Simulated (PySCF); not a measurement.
# C3H9ClSn: the cost of one run

Programs: PySCF 2.14.0, with routines of our own; each step states its level. All values are computed. Atoms count from 0.

### Step 1. The system as given

14 atoms, charge 0, multiplicity 1; geometry from: GFN2-xTB.

### Step 2. Optimising the geometry at PBE0-D3(BJ)/def2-SVP

What the job is given:

```
{"job": {"xc": "PBE0", "basis": "def2-SVP", "d3": "d3bj", "grid": 1, "maxiter": 30, "shake": 0.01, "kind": "geom"}, "charge": 0, "multiplicity": 1}
C     -1.412080     1.492660    -0.455280
Sn     0.060630     0.118490     0.355640
C      1.998400     0.234990    -0.668940
C     -0.651750    -1.935430     0.581160
Cl     0.467500     0.861380     2.520980
H     -1.685040     1.249530    -1.480470
H     -2.319800     1.484350     0.148860
H     -1.017800     2.531410    -0.451540
H      2.732930    -0.387130    -0.125300
H      1.921250    -0.097420    -1.677380
H      2.366070     1.258200    -0.637810
H     -0.898360    -2.363310    -0.380520
H     -1.616250    -1.921000     1.174940
H      0.047150    -2.541810     1.087900
```

Command:

```bash
> OMP_NUM_THREADS=1 python heavy_run.py task.json out
```

This one command runs all jobs of the session in turn.

**Question.** How long does this first job take on 1 thread of Intel Xeon Platinum 8488C, shared host, and how much memory does it need?

About 95 s, with a peak of 0.58 GiB.
